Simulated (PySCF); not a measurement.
# C2H8AgCl2N2 radical: EPR parameters

Aim: compute the EPR parameters of C2H8AgCl2N2 radical (`[Cl][Ag]1([Cl])<-[NH2]CC[NH2]->1`).

Programs: PySCF 2.14.0, with routines of our own; each step states its level. All values are computed. Atoms count from 0.

## Step 1: The system as given

15 atoms, charge 0, multiplicity 2; geometry from: GFN2-xTB.

## Step 2: Optimising the geometry at PBE0-D3(BJ)/def2-SVP

The job: settings as JSON, then the geometry in Å.

```
{"job": {"xc": "PBE0", "basis": "def2-SVP", "d3": "d3bj", "grid": 1, "maxiter": 30, "shake": 0.03, "kind": "geom"}, "charge": 0, "multiplicity": 2}
Ag    -1.350180    -1.506850     0.017750
N      0.982980    -1.020960     0.036760
C      1.260350     0.357780    -0.370260
C      0.445740     1.332410     0.329020
N     -1.029390     0.968360    -0.083860
H      1.299320    -1.169380     0.987980
H      1.507040    -1.683790    -0.549510
H      2.396910     0.662130    -0.097240
H      1.198870     0.465390    -1.369880
H      0.420810     1.199870     1.453150
H      0.588090     2.350400     0.107460
H     -1.179380     1.297780    -0.985170
H     -1.783400     1.490780     0.509190
Cl    -3.754410    -1.069960     0.048660
Cl    -1.036130    -3.750060     0.009950
```

On the command line:

```bash
$ OMP_NUM_THREADS=1 python heavy_run.py task.json out
```

This one command runs all jobs of the session in turn.

What it wrote:

```text
step   0  E = -1256.96938613  max force = 0.098701
step   1  E = -1257.00627766  max force = 0.034006
step   2  E = -1257.00958561  max force = 0.006853
step   3  E = -1257.01009055  max force = 0.004129
step   4  E = -1257.01032160  max force = 0.002147
step   5  E = -1257.01038600  max force = 0.001314
step   6  E = -1257.01041390  max force = 0.001839
step   7  E = -1257.01040787  max force = 0.002158
step   8  E = -1257.01041980  max force = 0.001353
step   9  E = -1257.01043508  max force = 0.000791
step  10  E = -1257.01044169  max force = 0.000715
step  11  E = -1257.01044227  max force = 0.000774
step  12  E = -1257.01044129  max force = 0.000804
step  13  E = -1257.01044066  max force = 0.000814
step  14  E = -1257.01044034  max force = 0.000816
step  15  E = -1257.01044020  max force = 0.000816
step  16  E = -1257.01044014  max force = 0.000816
step  17  E = -1257.01044009  max force = 0.000816
step  18  E = -1257.01044006  max force = 0.000814
step  19  E = -1257.01044002  max force = 0.000814
step  20  E = -1257.01044001  max force = 0.000812
step  21  E = -1257.01044000  max force = 0.000812
step  22  E = -1257.01044001  max force = 0.000810
step  23  E = -1257.01044002  max force = 0.000808
step  24  E = -1257.01044005  max force = 0.000807
step  25  E = -1257.01044008  max force = 0.000805
step  26  E = -1257.01044013  max force = 0.000803
step  27  E = -1257.01044018  max force = 0.000800
step  28  E = -1257.01044025  max force = 0.000798
step  29  E = -1257.01044056  max force = 0.000792
step  30  E = -1257.01044097  max force = 0.000785
optimisation not converged
```

Run time: 13 min. Hardware: 1 thread of Arm Neoverse V1, shared host; peak memory 0.85 GiB.

Relaxation path:

| step | energy from step 0 (eV) | largest force component (eV/Å) |
| --- | --- | --- |
| 0 | 0.0000 | 5.0754 |
| 1 | -1.0039 | 1.7487 |
| 2 | -1.0939 | 0.3524 |
| 3 | -1.1076 | 0.2123 |
| 4 | -1.1139 | 0.1104 |
| 5 | -1.1157 | 0.0676 |
| 6 | -1.1164 | 0.0946 |
| 7 | -1.1163 | 0.1110 |
| 8 | -1.1166 | 0.0696 |
| 9 | -1.1170 | 0.0407 |
| 10 | -1.1172 | 0.0368 |
| 11 | -1.1172 | 0.0398 |
| 12 | -1.1172 | 0.0413 |
| 13 | -1.1172 | 0.0419 |
| 14 | -1.1171 | 0.0420 |
| 15 | -1.1171 | 0.0420 |
| 16 | -1.1171 | 0.0420 |
| 17 | -1.1171 | 0.0420 |
| 18 | -1.1171 | 0.0419 |
| 19 | -1.1171 | 0.0419 |
| 20 | -1.1171 | 0.0418 |
| 21 | -1.1171 | 0.0418 |
| 22 | -1.1171 | 0.0417 |
| 23 | -1.1171 | 0.0415 |
| 24 | -1.1171 | 0.0415 |
| 25 | -1.1171 | 0.0414 |
| 26 | -1.1171 | 0.0413 |
| 27 | -1.1171 | 0.0411 |
| 28 | -1.1171 | 0.0410 |
| 29 | -1.1171 | 0.0407 |
| 30 | -1.1172 | 0.0404 |

Distances of close pairs at the start and the end, largest changes first:

| bond | before (Å) | after (Å) | change (Å) |
| --- | --- | --- | --- |
| Ag0–N4 | 2.498 | 2.283 | -0.215 |
| C3–N4 | 1.574 | 1.456 | -0.118 |
| C2–H7 | 1.208 | 1.104 | -0.104 |
| Ag0–N1 | 2.383 | 2.286 | -0.097 |
| C2–H8 | 1.007 | 1.102 | +0.095 |
| Ag0–Cl14 | 2.265 | 2.358 | +0.093 |
| Ag0–Cl13 | 2.444 | 2.359 | -0.085 |
| C2–C3 | 1.450 | 1.525 | +0.075 |

The final coordinates are the input of the step that follows.

The optimisation stopped before it met its thresholds, so this geometry is not quite a stationary point, and what follows inherits that.

| at the end point | value |
| --- | --- |
| point group (found at 0.08 Å tolerance) | C2 |
| rotational constants (GHz, main isotopes) | 1.475, 0.989, 0.605 |
| dipole moment (D) | 11.52 |
| ⟨S²⟩ | 0.754 |

## Step 3: EPR parameters: PBE0/pcH-1 Ag:dyall-v2z Cl:us-pcH-1, spin–orbit

The job: settings as JSON, then the geometry in Å.

```
{"job": {"kind": "hepr", "xc": "PBE0", "basis": {"default": "pcH-1", "Ag": "dyall-v2z", "Cl": "us-pcH-1"}, "rel": "so"}, "charge": 0, "multiplicity": 2}
Ag    -1.280509    -1.302230     0.034654
N      0.988519    -1.026233    -0.002151
C      1.307096     0.353350    -0.345146
C      0.337565     1.309840     0.341418
N     -1.035639     0.967253    -0.001469
H      1.338174    -1.299568     0.915342
H      1.333196    -1.714878    -0.668566
H      2.343846     0.634433    -0.088737
H      1.209741     0.460492    -1.437683
H      0.446081     1.216672     1.434180
H      0.602788     2.350119     0.081700
H     -1.302783     1.281860    -0.933437
H     -1.735199     1.325814     0.646106
Cl    -3.609105    -1.004502     0.269169
Cl    -0.976551    -3.628523    -0.201380
```

With the program's defaults for keys left out, this is: PBE0/pcH-1 Ag:dyall-v2z Cl:us-pcH-1 EPR parameters from three collinear SCF solutions, X2C with spin-orbit coupling, screened-nuclear two-electron part, Gaussian nuclei, gas phase.

What it wrote:

```text
spin-free SCF
start: lowest of 5 solutions in x2c-SVPall, at 0.0000 0.0000 0.0000 0.0000 0.0000 Eh above it
final grid: 125312 points
cycle   1  E = -6428.5698233461  dE = -8.256e-01  |g| = 1.070e+00  |ddm| = 7.226e-01
cycle   2  E = -6428.5697498130  dE =  7.353e-05  |g| = 7.902e-02  |ddm| = 5.880e-02
cycle   3  E = -6428.5679855370  dE =  1.764e-03  |g| = 1.013e-01  |ddm| = 8.780e-02
cycle   4  E = -6428.5703374734  dE = -2.352e-03  |g| = 2.782e-02  |ddm| = 7.520e-02
cycle   5  E = -6428.5705634942  dE = -2.260e-04  |g| = 6.378e-03  |ddm| = 1.951e-02
cycle   6  E = -6428.5705780948  dE = -1.460e-05  |g| = 5.902e-04  |ddm| = 3.888e-03
cycle   7  E = -6428.5705782893  dE = -1.945e-07  |g| = 3.021e-04  |ddm| = 8.349e-04
cycle   8  E = -6428.5705783752  dE = -8.592e-08  |g| = 1.390e-04  |ddm| = 6.301e-04
cycle   9  E = -6428.5705783908  dE = -1.563e-08  |g| = 4.293e-05  |ddm| = 3.090e-04
cycle  10  E = -6428.5705783925  dE = -1.672e-09  |g| = 1.327e-05  |ddm| = 1.047e-04
converged SCF energy = -6428.5705783925
two-component SCF, magnetisation along principal axis 1
cycle   1  E = -6428.1302339499  dE = -6.428e+03  |FDS-SDF| = 7.472e+01
cycle   2  E = -6429.1229062539  dE = -9.927e-01  |FDS-SDF| = 2.636e-01
cycle   3  E = -6429.1233540766  dE = -4.478e-04  |FDS-SDF| = 9.980e-03
cycle   4  E = -6429.1234020860  dE = -4.801e-05  |FDS-SDF| = 6.951e-03
cycle   5  E = -6429.1234174282  dE = -1.534e-05  |FDS-SDF| = 4.108e-03
cycle   6  E = -6429.1234335255  dE = -1.610e-05  |FDS-SDF| = 2.340e-03
cycle   7  E = -6429.1234452042  dE = -1.168e-05  |FDS-SDF| = 1.034e-03
cycle   8  E = -6429.1234478092  dE = -2.605e-06  |FDS-SDF| = 5.509e-04
cycle   9  E = -6429.1234486334  dE = -8.242e-07  |FDS-SDF| = 3.882e-04
cycle  10  E = -6429.1234492855  dE = -6.521e-07  |FDS-SDF| = 2.245e-04
cycle  11  E = -6429.1234494077  dE = -1.222e-07  |FDS-SDF| = 5.687e-05
cycle  12  E = -6429.1234494157  dE = -8.054e-09  |FDS-SDF| = 2.668e-05
converged, E = -6429.1234494157
two-component SCF, magnetisation along principal axis 2
cycle   1  E = -6428.1302339499  dE = -6.428e+03  |FDS-SDF| = 7.472e+01
cycle   2  E = -6429.1229064077  dE = -9.927e-01  |FDS-SDF| = 2.636e-01
cycle   3  E = -6429.1233543263  dE = -4.479e-04  |FDS-SDF| = 9.981e-03
cycle   4  E = -6429.1234024147  dE = -4.809e-05  |FDS-SDF| = 6.952e-03
cycle   5  E = -6429.1234177998  dE = -1.539e-05  |FDS-SDF| = 4.110e-03
cycle   6  E = -6429.1234339637  dE = -1.616e-05  |FDS-SDF| = 2.343e-03
cycle   7  E = -6429.1234457309  dE = -1.177e-05  |FDS-SDF| = 1.038e-03
cycle   8  E = -6429.1234483754  dE = -2.644e-06  |FDS-SDF| = 5.541e-04
cycle   9  E = -6429.1234492160  dE = -8.407e-07  |FDS-SDF| = 3.905e-04
cycle  10  E = -6429.1234498783  dE = -6.622e-07  |FDS-SDF| = 2.251e-04
cycle  11  E = -6429.1234499999  dE = -1.216e-07  |FDS-SDF| = 5.572e-05
cycle  12  E = -6429.1234500074  dE = -7.526e-09  |FDS-SDF| = 2.535e-05
converged, E = -6429.1234500074
two-component SCF, magnetisation along principal axis 3
cycle   1  E = -6428.1302339496  dE = -6.428e+03  |FDS-SDF| = 7.472e+01
cycle   2  E = -6429.1229069269  dE = -9.927e-01  |FDS-SDF| = 2.636e-01
cycle   3  E = -6429.1233555266  dE = -4.486e-04  |FDS-SDF| = 9.979e-03
cycle   4  E = -6429.1234042314  dE = -4.870e-05  |FDS-SDF| = 6.954e-03
cycle   5  E = -6429.1234199223  dE = -1.569e-05  |FDS-SDF| = 4.116e-03
cycle   6  E = -6429.1234365321  dE = -1.661e-05  |FDS-SDF| = 2.353e-03
cycle   7  E = -6429.1234489129  dE = -1.238e-05  |FDS-SDF| = 1.061e-03
cycle   8  E = -6429.1234518334  dE = -2.920e-06  |FDS-SDF| = 5.751e-04
cycle   9  E = -6429.1234527967  dE = -9.633e-07  |FDS-SDF| = 4.087e-04
cycle  10  E = -6429.1234535607  dE = -7.640e-07  |FDS-SDF| = 2.349e-04
cycle  11  E = -6429.1234536986  dE = -1.379e-07  |FDS-SDF| = 6.055e-05
cycle  12  E = -6429.1234537080  dE = -9.434e-09  |FDS-SDF| = 2.927e-05
converged, E = -6429.1234537080

g tensor 2.02626 2.02833 2.10067   isotropic 2.05175

Hyperfine (MHz)
atom isotope      a_iso        A1        A2        A3
  0  107Ag      114.74      96.59     105.99     141.65
  1    14N       28.94      24.09      24.30      38.45
  2    13C       -3.72      -4.87      -4.02      -2.27
  3    13C       -3.71      -4.87      -4.01      -2.25
  4    14N       29.23      24.31      24.53      38.85
  5     1H       -5.32     -11.76      -6.89       2.70
  6     1H       -7.55     -14.76      -9.03       1.14
  7     1H        9.83       8.21       9.29      12.01
  8     1H       -0.09      -1.92      -1.06       2.71
  9     1H        0.02      -1.84      -0.98       2.87
 10     1H       10.03       8.39       9.48      12.21
 11     1H       -5.22     -11.72      -6.78       2.83
 12     1H       -7.64     -14.93      -9.11       1.13
 13   35Cl       12.59     -37.22     -30.87     105.86
 14   35Cl       12.23     -37.29     -30.93     104.92

Field gradients (au) and densities at the nuclei (bohr^-3)
atom        Vxx        Vyy        Vzz        centre      nuclear mean
  0 Ag    -0.2911    -0.3568     0.6479     143619.200     140436.162
  1 N      0.2904     0.4903    -0.7807        204.841        204.836
  2 C     -0.0877    -0.1466     0.2343        126.003        126.001
  3 C     -0.0875    -0.1463     0.2338        126.003        126.001
  4 N      0.2904     0.4890    -0.7794        204.842        204.836
  5 H     -0.1592    -0.2090     0.3682          0.469          0.469
  6 H     -0.1564    -0.2096     0.3661          0.465          0.465
  7 H     -0.1280    -0.1420     0.2700          0.477          0.477
  8 H     -0.1276    -0.1439     0.2715          0.478          0.478
  9 H     -0.1277    -0.1439     0.2715          0.478          0.478
 10 H     -0.1280    -0.1418     0.2698          0.477          0.477
 11 H     -0.1590    -0.2089     0.3680          0.469          0.469
 12 H     -0.1563    -0.2094     0.3657          0.465          0.465
 13 Cl    -1.0435    -1.1767     2.2203       3552.024       3547.946
 14 Cl    -1.0412    -1.1744     2.2157       3552.022       3547.944
without picture change
  0 Ag                           0.9280                    295796.016
```

Run time: 18 min. Hardware: 1 thread of Arm Neoverse V1, shared host; peak memory 2.1 GiB.

From this job:

| quantity | value |
| --- | --- |
| g(iso) | 2.0518 |

Mulliken spin populations:

Ag0 0.31; N1 0.09; C2 0.00; C3 0.00; N4 0.09; H5 0.00; H6 0.00; H7 0.00; H8 0.00; H9 0.00; H10 0.00; H11 0.00; H12 0.00; Cl13 0.25; Cl14 0.25

The fields below are evaluated on a grid from the run's orbitals.

ELF in a plane through or near 9 of the atoms.

Ten even steps from '0' (0.00) to '9' (1.00):
```
0000000000000000000000000000
0000000000000000000000000000
0000000000000000000121100000
0000000000000120002455320000
0000000000002686004888763100
0000000573004898105862686300
0000007999626667304826287410
0000008999958218401663787410
0000003899426785145236653100
0000000024775121463621100000
0000000134775121453621100000
0000004899417785145236653100
0000018999858328311674887410
0000007999526667204817287410
0000000562014787105862686300
0000000000002575005888764100
0000000000000110002455421000
0000000000000000000121100000
0000000000000000000000000000
0000000000000000000000000000
```
The map spans 11.7 Å across and 9.6 Å up, centred on the molecule. Atoms in the plane (x, y in Å): Ag0 (1.8, 0.0), N1 (0.0, -1.4), C2 (-1.2, -0.7), C3 (-1.2, 0.7), N4 (0.0, 1.4), H7 (-2.1, -1.2), H10 (-2.1, 1.2), Cl13 (3.3, 1.9), Cl14 (3.3, -1.9).

log10 of the density (e/Å³) in the same plane.

Ten even steps from ' ' (-4.0) to '@' (2.4):
```
                                                    ....
                                      ..........  ......
                        ............::::------::::......
                    ..::::------::::----======----::..  
            ....::::::--====++==----==++++**++++==--::  
          ..::--------==++++**++======++**##**++==--::..
          ..--==++++++++****##**++==++**##@@##**++--::..
          ::--==**********####**++++++++******++==--::..
          ::--==++****##******++++******++++++==----::  
          ..::--==++******++++++**%%%%##++====----::..  
          ..::--==++******++++++**%%@@##++====----::..  
          ::--==++****##******++++**##**++++++==----::  
          ::--==**********####**++++++++******++==--::..
          ..--==++++++++****##**++==++****@@##**++--::..
          ..::--------==++++**++======++**##**++==--::..
            ....::::::--========----==++++**++++==--::  
                    ..::::----::::::--========----::..  
                        ............::--------::::......
                                    ............  ......
                                                    ....
```
The map spans 11.7 Å across and 9.6 Å up, centred on the molecule. Atoms in the plane (x, y in Å): Ag0 (1.8, 0.0), N1 (0.0, -1.4), C2 (-1.2, -0.7), C3 (-1.2, 0.7), N4 (0.0, 1.4), H7 (-2.1, -1.2), H10 (-2.1, 1.2), Cl13 (3.3, 1.9), Cl14 (3.3, -1.9).

On the surface of density 0.002 e/bohr³ the electrostatic potential runs from -2.33 V near Cl13 to 2.57 V near H5.

The spin density lies nearest to Ag0 39 %; Cl13, Cl14 about 21 % each; N1, N4 about 7 % each.

## Step 4: Results

| quantity | value |
| --- | --- |
| point group | C2 |
| rotational constants (main isotopes) | 1.48, 0.99, 0.61 GHz |
| g(iso) (step 3, PBE0/pcH-1 Ag:dyall-v2z Cl:us-pcH-1, spin–orbit) | 2.0518 |
| a(iso) (step 3, PBE0/pcH-1 Ag:dyall-v2z Cl:us-pcH-1, spin–orbit) | 107Ag Ag0 114.7, 14N N4 29.2, 14N N1 28.9 MHz |
| surface potential, least and greatest | -2.33 V and 2.57 V |

In words: The start was shaken at random, so part of the energy gained undoes that. Relaxing lowered the energy by 1.117 eV in 30 steps; the close pair that moved most is Ag0–N4, from 2.498 to 2.283 Å.
